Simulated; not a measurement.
# Y3HfC3: one run, from forces to fields

One self-consistent run on Y3HfC3 (a known structure type filled with other elements, at an estimated volume), nothing relaxed, to see whether it is a metal or has a gap, how the charge is shared and how far the cell is from equilibrium.

Method: DFT, PBE, no spin polarisation, plane waves, PAW.

### 1 Geometry

The structure is orthorhombic, space group Pmma (No. 51). The conventional cell has a = 7.098 Å, b = 3.601 Å, c = 10.061 Å, α = 90.00°, β = 90.00°, γ = 90.00°. Y (site symmetry m) is surrounded by 3 C at 2.37 to 2.49 Å. Y (site symmetry mm2) is surrounded by 9 C at 2.50 to 2.71 Å. Around Hf (site symmetry mm2) lie 1 C at 2.04 Å. C (site symmetry m) has 1 C at 1.32 Å as nearest neighbours. Around C (site symmetry mm2) lie 1 Hf at 2.04 Å and 5 Y at 2.49 to 2.50 Å.

Coordinates:

```cif
data_structure
_symmetry_space_group_name_H-M 'P 1'
_symmetry_Int_Tables_number 1
_cell_length_a 7.0976
_cell_length_b 3.6012
_cell_length_c 10.0605
_cell_angle_alpha 90.000
_cell_angle_beta 90.000
_cell_angle_gamma 90.000
_cell_volume 257.14
loop_
_atom_site_label
_atom_site_type_symbol
_atom_site_fract_x
_atom_site_fract_y
_atom_site_fract_z
_atom_site_occupancy
Y1 Y 0.49213 0.50000 0.19895 1
Y2 Y 0.00787 0.50000 0.19895 1
Y3 Y 0.99213 0.50000 0.80105 1
Y4 Y 0.50787 0.50000 0.80105 1
Y5 Y 0.25000 0.00000 0.45824 1
Y6 Y 0.75000 0.00000 0.54176 1
Hf1 Hf 0.25000 0.00000 0.00680 1
Hf2 Hf 0.75000 0.00000 0.99320 1
C1 C 0.49110 0.50000 0.56550 1
C2 C 0.00890 0.50000 0.56550 1
C3 C 0.99110 0.50000 0.43450 1
C4 C 0.50890 0.50000 0.43450 1
C5 C 0.25000 0.00000 0.20930 1
C6 C 0.75000 0.00000 0.79070 1
```

Its first density is an earlier solution for the same cell, read from a checkpoint.

### 2 The calculation

The input, input.yaml:

```yaml
crystal:
  lattice:
    - [7.097561, 0.0, 0.0]
    - [0.0, 3.601212, 0.0]
    - [0.0, 0.0, 10.060501]
  atoms:
    - { symbol: "Y", position: [0.49213, 0.5, 0.19895] }
    - { symbol: "Y", position: [0.00787, 0.5, 0.19895] }
    - { symbol: "Y", position: [0.99213, 0.5, 0.80105] }
    - { symbol: "Y", position: [0.50787, 0.5, 0.80105] }
    - { symbol: "Y", position: [0.25, 0.0, 0.45824] }
    - { symbol: "Y", position: [0.75, 0.0, 0.54176] }
    - { symbol: Hf, position: [0.25, 0.0, 0.0068] }
    - { symbol: Hf, position: [0.75, 0.0, 0.9932] }
    - { symbol: C, position: [0.4911, 0.5, 0.5655] }
    - { symbol: C, position: [0.0089, 0.5, 0.5655] }
    - { symbol: C, position: [0.9911, 0.5, 0.4345] }
    - { symbol: C, position: [0.5089, 0.5, 0.4345] }
    - { symbol: C, position: [0.25, 0.0, 0.2093] }
    - { symbol: C, position: [0.75, 0.0, 0.7907] }
  symmetry: { tolerance: 0.0003 }
kpoints:
  mp_grid: { grid: [5, 9, 4], shift: [0, 0, 0] }
  band_path:
    path:
      - [0.0, 0.0, 0.0]
      - [0.5, 0.0, 0.0]
      - [0.5, 0.5, 0.0]
      - [0.0, 0.5, 0.0]
      - [0.0, 0.0, 0.0]
      - [0.0, 0.0, 0.5]
      - [0.5, 0.0, 0.5]
      - [0.5, 0.5, 0.5]
      - [0.0, 0.5, 0.5]
      - [0.0, 0.0, 0.5]
      - [0.5, 0.0, 0.0]
    npoints: 6
magnetization:
  spin_polarized: false
scf:
  occupations: { method: fermi_dirac }
  lower_state_search: "off"
  max_iter: 200
hamiltonian:
  pseudopotentials: { kind: paw }
  xc: pbe
basis:
  ecutwfc: 420
  fft_grid_basis: typed
output:
  forces: true
  stress: true
  eigenvalues: true
  populations: true
  elf: true
  write_potential: true
  volumetric_format: npy
  dos:
    e_range: [-12, 8]
    de: 0.05
    projected: { site_lists: { C: [C], Hf: [Hf], "Y": ["Y"] } }
checkpoint:
  read: saved_state
```

The log of the run:

```text
Warning: checkpoint.read: basis.xc_grid differs: saved 1, current 2 (points along each axis for each point of the dense box; where the key is left out runs that use forces, runs that use the stress, dielectric runs by a finite field, finite-displacement phonons, runs of phonons.displacement_patterns under a GGA or a meta-GGA, phonons by method: dfpt, dielectric runs by the response, runs on support functions, runs on PAW files under a meta-GGA or a hybrid on one, runs at kind: all_electron or under a hybrid on a GGA, runs under a text's formulas of a gradient, and runs on PAW files that evaluate rPW86 or Becke's exchange or LYP's correlation can take a finer level, which can go by the root key accuracy; a number is taken as typed: the saved number, typed, holds this deck to the state's level, where the deck is accepted there); the SCF iterates at this deck's level from the saved density; a trajectory continued from that state goes on on another energy surface; basis.xc_grid: 1, typed and accepted, keeps it on the saved one
Warning: RAYON_NUM_THREADS=1 ignored (pool sized by the plan → 1); use --threads N
Engine: dft, x86_64-unknown-linux-gnu
Pseudopotentials: kind: paw
Pseudopotential: Y, paw, valence charge 11, recommended cutoff 420 eV (normal), Y.paw
Pseudopotential: Hf, paw, valence charge 26, recommended cutoff 420 eV (normal), Hf.paw
Pseudopotential: C, paw, valence charge 4, recommended cutoff 420 eV (normal), C.paw
Functional definition: PBE
  parameter kappa = 0.804
  parameter beta = 0.06672455060314922
  exchange = pbe_x(kappa = kappa, mu = beta*pi^2/3)
  correlation = pbe_c(beta = beta)
Crystal: 14 atoms, lattice volume = 257.145 Å³
Basis set: ecut = 420 eV, 5007 PW (Γ), exchange–correlation on 96×50×144 points (8 copies of the dense FFT grid, shifted against one another)
Bands: 86, of which v1, the nominal top of the filled ones, is band 71 counted from 1 (70 counted from 0)
Symmetry: 8 space group operations
Space group: Pmma (ITA 51), of the structure as read, at distance tolerance 1.9e-3 Å
k-points: 45 of 180
Non-local potential: Y, projectors of the file, l = 0: 3, l = 1: 2, l = 2: 2, l = 3: 1
Non-local potential: Hf, projectors of the file, l = 0: 3, l = 1: 2, l = 2: 2, l = 3: 3
Non-local potential: C, projectors of the file, l = 0: 2, l = 1: 2, l = 2: 1
PAW form: soft (Blöchl's): semilocal exchange-correlation on the pseudo side does not see the compensation charge
PAW one-centre angular grid: Y, 590 points (default); XC on 64 Gauss nodes
PAW one-centre angular grid: Hf, 590 points (default); XC on 64 Gauss nodes
PAW one-centre angular grid: C, 110 points (default); XC on 64 Gauss nodes
Initial density: read from a saved state, or passed on in memory by an earlier SCF of this step, an earlier step, the calling program or the single point that the run made first
Initial wavefunctions: pseudopotential atomic-orbital guess
Functional: x = pbe(κ = 0.804, μ = 0.2195149727645171), c = pbe(β = 0.06672455060314922)
iter 1 solved again at ethr=1.13e-5 eV; its pass at ethr=3.10e-3 eV (dr2=1.61e-2 eV) is discarded
SCF iter   1: F=—  HF=-56043.281292 eV  |F-HF|=—  |Δ(HF+E_count)|=         —  Δρ=9.03e-4  dr2=1.01e-2  ethr=1.13e-5  ⟨swp⟩=2.1  Hψ=19607  notcnv=0
preconditioner: auto → Kerker (q_TF=auto, 2.471 Å⁻¹)  [metal: Δε(μ)=0.006 eV  Ē_g=13.605 eV  σ=0.100 eV  W_gap=0.01  n_scr=60 (ndim 8)  ℏωp=24.7 eV  f_vac=0.000  D(μ)=8.79/eV (n_scr^D=64)]
SCF iter   2: F=—  HF=-56043.281425 eV  |F-HF|=—  |Δ(HF+E_count)|=   1.33e-4  Δρ=5.35e-4  dr2=3.70e-3  ethr=7.09e-6  ⟨swp⟩=1.0  Hψ=3870  notcnv=0
SCF iter   3: F=—  HF=-56043.281329 eV  |F-HF|=—  |Δ(HF+E_count)|=   9.64e-5  Δρ=1.36e-4  dr2=1.59e-4  ethr=2.61e-6  ⟨swp⟩=2.0  Hψ=5462  notcnv=0
SCF iter   4: F=—  HF=-56043.281274 eV  |F-HF|=—  |Δ(HF+E_count)|=   5.54e-5  Δρ=1.06e-4  dr2=5.41e-5  ethr=1.12e-7  ⟨swp⟩=2.0  Hψ=7086  notcnv=0
SCF iter   5: F=—  HF=-56043.281294 eV  |F-HF|=—  |Δ(HF+E_count)|=   2.03e-5  Δρ=3.17e-5  dr2=8.53e-6  ethr=3.81e-8  ⟨swp⟩=2.0  Hψ=5578  notcnv=0
SCF iter   6: F=—  HF=-56043.281293 eV  |F-HF|=—  |Δ(HF+E_count)|=   4.97e-7  Δρ=1.25e-5  dr2=9.01e-7  ethr=6.01e-9  ⟨swp⟩=2.0  Hψ=7053  notcnv=0
SCF iter   7: F=—  HF=-56043.281293 eV  |F-HF|=—  |Δ(HF+E_count)|=   7.50e-8  Δρ=5.40e-6  dr2=1.16e-7  ethr=6.34e-10  ⟨swp⟩=2.0  Hψ=4924  notcnv=0
SCF iter   8: F=-56043.281293 eV  HF=-56043.281293 eV  |F-HF|=5.23e-9  |Δ(HF+E_count)|=   1.83e-8  Δρ=1.74e-6  dr2=1.34e-8  ethr=7.04e-11  ⟨swp⟩=9.6  Hψ=23804  notcnv=0
SCF 1 converged in 8 iterations: F = -56043.281293 eV  dr2 = 1.34e-8
NSCF: frozen V_eff on 61 k-points
SCF converged after 8 iterations
Free energy (F): -56043.281293 eV
Harris-Foulkes:  -56043.281293 eV  (|F-HF|=5.23e-9)
Internal energy: -56042.993245 eV  (E = F + TS)
E sigma→0 (E₀):  -56043.137269 eV
Entropy (-TS):   -0.288048 eV (-20.575 meV/atom)
Fermi energy:    12.021809 eV
--- Per-component energies (eV) ---
  E_band       = -733.465058
  E_kinetic    = 3223.086779
  E_local      = -20130.271117  (includes V_loc(G=0)·N_el)
  E_nonlocal   = -2024.827743
  E_hartree    = 8904.310906
  E_xc         = -1936.045921
  E_vxc        = -2093.869048  (∫ρ·V_xc dr)
  E_paw        = -31402.435657  (= ΣΔE_a)
  E_vpaw       = 2483.795210  (= ΣTr[D̂ρ^β])
  E_aug_tail   = 0.000053  (compensation charges beyond the density's cutoff)
  E_ewald      = -12676.810544
  E_smearing   = -0.288048  (= −TS)
  E_closure    = 0.000000  (closes the sum)
  Σ components = -56043.281293   (vs F -56043.281293, Δ=0.00e0)
--- Forces (eV/Å), atoms counted from 1 ---
  atom   1  Y     -0.18654982    -0.00000000     1.15478287
  atom   2  Y      0.18654982     0.00000000     1.15478287
  atom   3  Y     -0.18654982    -0.00000000    -1.15478287
  atom   4  Y      0.18654982     0.00000000    -1.15478287
  atom   5  Y     -0.00000000     0.00000000     0.46430953
  atom   6  Y      0.00000000    -0.00000000    -0.46430953
  atom   7  Hf    -0.00000000     0.00000000    -0.48641800
  atom   8  Hf     0.00000000    -0.00000000     0.48641800
  atom   9  C      0.15720121    -0.00000000    -0.25813338
  atom  10  C     -0.15720121     0.00000000    -0.25813338
  atom  11  C      0.15720121    -0.00000000     0.25813338
  atom  12  C     -0.15720121     0.00000000     0.25813338
  atom  13  C      0.00000000     0.00000000     0.49347341
  atom  14  C     -0.00000000    -0.00000000    -0.49347341
  max |Σ_I F_I| component: 2.78e-17 eV/Å
--- Stress (GPa, compression-positive) ---
        3.995492       0.000000       0.000000
        0.000000       3.577296      -0.000000
        0.000000      -0.000000       8.067043
  P = ⅓ Tr σ = 5.2133 GPa (52.133 kbar)
--- Band table (eV; the first three rows and the last of 45) ---
  k-point 0: bands = ["-49.4874", "-49.4831", "-30.2504", "-30.2288", "-29.7390", "-29.7373", "-29.7109", "-29.7073", "-18.3039", "-18.2691", "-18.2616", "-18.1637", "-18.1626", "-18.1492", "-10.7005", "-10.2912", "-10.2817", "-10.2616", "-10.2342", "-10.1807", "-10.0493", "-9.9925", "-9.8763", "-9.8054", "-9.7748", "-9.7630", "-9.7025", "-9.6974", "-9.6584", "-9.6576", "-9.6527", "-9.6515", "-2.9170", "-2.1547", "0.5102", "0.5198", "0.5206", "0.5311", "0.5361", "0.5377", "0.5391", "0.5399", "0.5482", "0.5565", "0.5691", "0.5805", "0.5830", "0.5843", "2.5670", "2.7871", "5.3405", "5.5278", "6.2103", "7.5293", "7.5929", "8.2603", "8.3401", "8.7289", "8.7682", "8.7899", "8.8824", "9.4431", "9.9934", "10.0706", "10.2758", "10.6332", "10.8059", "11.1395", "11.4913", "11.9784", "12.1365", "12.5041", "12.5084", "12.9065", "12.9612", "13.0062", "13.8001", "13.8504", "14.0239", "14.4106", "14.5533", "14.8631", "14.8664", "15.2973", "15.3053", "15.3602"]
  k-point 1: bands = ["-49.4874", "-49.4831", "-30.2504", "-30.2288", "-29.7391", "-29.7372", "-29.7109", "-29.7073", "-18.3039", "-18.2691", "-18.2616", "-18.1637", "-18.1625", "-18.1492", "-10.7001", "-10.2917", "-10.2823", "-10.2654", "-10.2342", "-10.1807", "-10.0403", "-9.9989", "-9.8600", "-9.8097", "-9.7778", "-9.7704", "-9.7020", "-9.6979", "-9.6577", "-9.6575", "-9.6535", "-9.6515", "-2.9159", "-2.1543", "0.5102", "0.5198", "0.5206", "0.5311", "0.5361", "0.5377", "0.5391", "0.5399", "0.5482", "0.5565", "0.5691", "0.5805", "0.5830", "0.5843", "2.5665", "2.7868", "5.3148", "5.5126", "6.2070", "7.5937", "7.6607", "8.2054", "8.2326", "8.7900", "8.8279", "8.8690", "8.8908", "9.3733", "9.9937", "10.0027", "10.2754", "10.6458", "10.8224", "11.0091", "11.6922", "11.9272", "12.0513", "12.4634", "12.8165", "12.8607", "12.9592", "12.9950", "13.7463", "14.0431", "14.0481", "14.1143", "14.3595", "14.5768", "14.8689", "15.3916", "15.4173", "15.6748"]
  k-point 2: bands = ["-49.4874", "-49.4831", "-30.2504", "-30.2288", "-29.7392", "-29.7371", "-29.7109", "-29.7074", "-18.3039", "-18.2691", "-18.2616", "-18.1637", "-18.1625", "-18.1492", "-10.6997", "-10.2923", "-10.2824", "-10.2695", "-10.2343", "-10.1807", "-10.0244", "-10.0123", "-9.8310", "-9.8131", "-9.8050", "-9.7668", "-9.7012", "-9.6987", "-9.6575", "-9.6565", "-9.6547", "-9.6516", "-2.9148", "-2.1539", "0.5102", "0.5198", "0.5206", "0.5311", "0.5361", "0.5377", "0.5391", "0.5398", "0.5482", "0.5565", "0.5691", "0.5805", "0.5830", "0.5843", "2.5660", "2.7864", "5.2900", "5.4977", "6.2048", "7.5945", "7.8529", "8.0401", "8.2133", "8.7901", "8.8486", "8.8800", "9.1449", "9.1796", "9.9534", "9.9940", "10.2750", "10.6618", "10.7842", "10.9705", "11.7864", "11.9214", "11.9664", "12.6237", "12.7828", "12.9841", "13.0138", "13.0269", "13.7188", "13.8163", "13.9986", "14.1708", "14.2394", "14.3008", "14.8709", "15.6698", "15.7585", "15.8273"]
  k-point 44: bands = ["-49.4825", "-49.4812", "-30.2188", "-30.2125", "-29.7096", "-29.7075", "-29.6951", "-29.6931", "-18.2781", "-18.2741", "-18.2578", "-18.2513", "-18.2444", "-18.2006", "-10.6507", "-10.6016", "-10.4341", "-10.3431", "-10.2160", "-10.1996", "-9.9797", "-9.9738", "-9.9640", "-9.9637", "-9.8988", "-9.8958", "-9.8207", "-9.8179", "-9.7644", "-9.7603", "-9.7285", "-9.7278", "-2.5026", "-2.3566", "0.5145", "0.5180", "0.5234", "0.5266", "0.5353", "0.5358", "0.5421", "0.5445", "0.5595", "0.5609", "0.5740", "0.5753", "0.5762", "0.5765", "2.9588", "2.9858", "5.6025", "5.7565", "6.7441", "7.1556", "7.7046", "7.7188", "8.5053", "8.7171", "9.1143", "9.2564", "9.3229", "9.4546", "9.8485", "9.8882", "10.8393", "10.8584", "10.9866", "11.0590", "11.4107", "11.4845", "11.7955", "11.8595", "12.0799", "12.1924", "12.3272", "12.3275", "13.9631", "13.9841", "14.0829", "14.4169", "14.6906", "14.8341", "15.0287", "15.1336", "16.0883", "16.2614"]
--- Löwdin populations: 14 sites ---
  site symbol       q [e]
     0      Y     10.6166
     1      Y     10.6166
     2      Y     10.6166
     3      Y     10.6166
     4      Y     10.2423
     5      Y     10.2423
     6     Hf     25.7665
     7     Hf     25.7665
     8      C      4.4169
     9      C      4.4169
    10      C      4.4169
    11      C      4.4169
    12      C      4.6663
    13      C      4.6663
  spilling = 0.003632 (of n_electrons = 142.000000)
```

Run time: 2 min. Hardware: 1 thread of an x86-64 CPU, shared host; peak memory 1.2 GiB.

### 3 How far from equilibrium

The largest forces, with each atom's nearest neighbour:

```csv
atom,force (eV/Å),nearest,distance (Å),direction
Y1,1.170,C12,2.37,towards it
Y2,1.170,C11,2.37,towards it
Y3,1.170,C10,2.37,towards it
Y4,1.170,C9,2.37,towards it
C13,0.493,Hf7,2.04,away from it
C14,0.493,Hf8,2.04,away from it
Hf8,0.486,C14,2.04,away from it
Hf7,0.486,C13,2.04,away from it
```

Diagonalising the stress gives 3.58, 4.00, 8.07 GPa, so P = 5.21 GPa (positive in compression).

### 4 Band structure

Levels near the Fermi level at the path's corners (eV):

```
point  band 71  band 72  band 73  band 74  band 75  band 76
    Γ     0.12     0.48     0.49     0.89     0.94     0.98
    X     0.46     0.46     1.23     1.23     1.31     1.31
    S    -0.29    -0.29     0.07     0.07     0.25     0.25
    Y    -0.03     0.26     0.28     0.35     0.75     0.90
    Γ     0.12     0.48     0.49     0.89     0.94     0.98
    Z    -0.06     0.60     0.76     0.96     0.99     1.00
    U     0.49     0.49     1.09     1.09     1.60     1.60
    R    -0.35    -0.35     0.15     0.15     0.19     0.19
    T     0.02     0.19     0.23     0.45     0.81     0.96
    Z    -0.06     0.60     0.76     0.96     0.99     1.00
    X     0.46     0.46     1.23     1.23     1.31     1.31
```

The same bands between the corners:

```
distance (1/Å)  band 73  band 74
          0.00     0.49     0.89
          0.15     0.64     0.90
          0.30     1.00     1.01
          0.44     1.23     1.23
          0.73     0.87     0.87
          1.02     0.09     0.09
          1.31     0.07     0.07
          1.46     0.22     0.27
          1.61     0.27     0.46
          1.76     0.28     0.35
          2.05     0.46     0.54
          2.34     0.61     0.77
          2.63     0.49     0.89
          2.73     0.68     0.89
          2.84     0.80     0.89
          2.94     0.76     0.96
          3.09     0.81     0.82
          3.24     0.98     1.09
          3.38     1.09     1.09
          3.68     0.72     0.72
          3.97     0.10     0.10
          4.26     0.15     0.15
          4.40     0.01     0.27
          4.55     0.16     0.40
          4.70     0.23     0.45
          4.99     0.30     0.49
          5.28     0.53     0.73
          5.57     0.76     0.96
          5.75     0.80     0.86
          5.93     0.98     1.07
          6.11     1.23     1.23
```

### 5 States by energy

States per cell by energy window, from dos.tsv and pdos.tsv (tetrahedra; eV from the Fermi level):

```csv
from,to,total,C s,C p,Hf d,Y s,Y d
-7.0,-6.0,4.00,1.70,1.24,0.01,0.20,0.75
-6.0,-5.0,2.00,0.02,1.45,0.00,0.19,0.30
-5.0,-4.0,5.09,0.07,3.76,0.04,0.32,0.66
-4.0,-3.0,7.65,0.33,4.05,0.37,0.69,1.39
-3.0,-2.0,8.73,0.15,4.25,1.23,0.25,2.31
-2.0,-1.0,5.18,0.06,1.60,1.52,0.18,1.50
-1.0,0.0,9.11,0.13,1.49,2.35,0.67,3.86
0.0,1.0,8.16,0.10,0.98,2.22,0.27,4.16
1.0,2.0,7.34,0.04,1.37,2.02,0.13,3.47
2.0,3.0,7.14,0.05,1.16,1.66,0.12,3.83
```

The bands computed are complete only to about 3.2 eV above the Fermi level.

### 6 Atomic charges

Gathered by element (positive charge: electrons given up):

```
element  atoms  Löwdin charge (e)
      Y      6     +0.38 to +0.76
     Hf      2              +0.23
      C      6     -0.67 to -0.42
```

Löwdin charges rest on a small set of atomic orbitals that misses 0.4 % of the electrons, so they need not add up to the cell's charge and can differ from Bader's even in sign.

### 7 Maps of the fields

Maps in the plane spanned by a and b at height 0.199 along c (axes of the input's cell), one cell: a runs left to right (22 points from zero), b bottom to top (11 points), 90° apart. Near the nuclei they are pseudo-fields.

Valence density. Ten steps from '0' (0.08 e/Å³) to '9' (3.71 e/Å³), finer at the low end (step k begins (100^(k/10) - 1)/99 of the way up):
```
1235788753210000000000
3334666643333100000013
7754444445776420000246
9985333358999741001479
9996311369999852002589
9996311369999852002589
9985333358999741001479
7754444445776420000246
3334666643333100000013
1235788753210000000000
1246788764210000000000
```

ELF. Ten even steps from '0' (0.09) to '9' (0.87):
```
0158844885100036776300
1005888850010003663000
8731477413788401441048
9982033028999820220289
4796000069748940110498
4796000069748940110498
9982033028999820220289
8731477413788401441048
1005888850010003663000
0158844885100036776300
1378700787310246776420
```

Atoms within 0.2 Å of the plane, in fractions of a and b: Y at (0.49, 0.50), Y at (0.01, 0.50), C at (0.25, 0.00).

Scans along the contacts give these minima of the density:

```
contact  length (Å)  minimum at (fraction)  density (e/Å³)   ELF
 C9–C12       1.324       no inner minimum               –     –
Hf7–C13       2.037                   0.55           0.904  0.44
 Y1–C12       2.373                   0.53           0.411  0.27
```

### 8 Results

| quantity | value |
| --- | --- |
| largest force | 1.170 eV/Å on Y |
| pressure | 5.2 GPa |
| formation energy (elements from separate runs) | -0.20 eV/atom |
| character | metal |
| density of states, mean within 0.25 eV of the Fermi level | 8.9 per eV per cell |

Bands cross the Fermi level: a metal; within 0.25 eV of the Fermi level the density of states averages 8.9 per eV per cell, mostly Y d (51 %) and Hf d (24 %). Y feels the largest force, 1.17 eV/Å, so the positions are not relaxed. Set against separate runs on the elements (Y hcp, Hf hcp, C graphite), it forms at -0.20 eV per atom, so it holds against falling apart into elements. The pressure of 5.2 GPa says the cell is too small, and unequal principal stresses would change its shape.
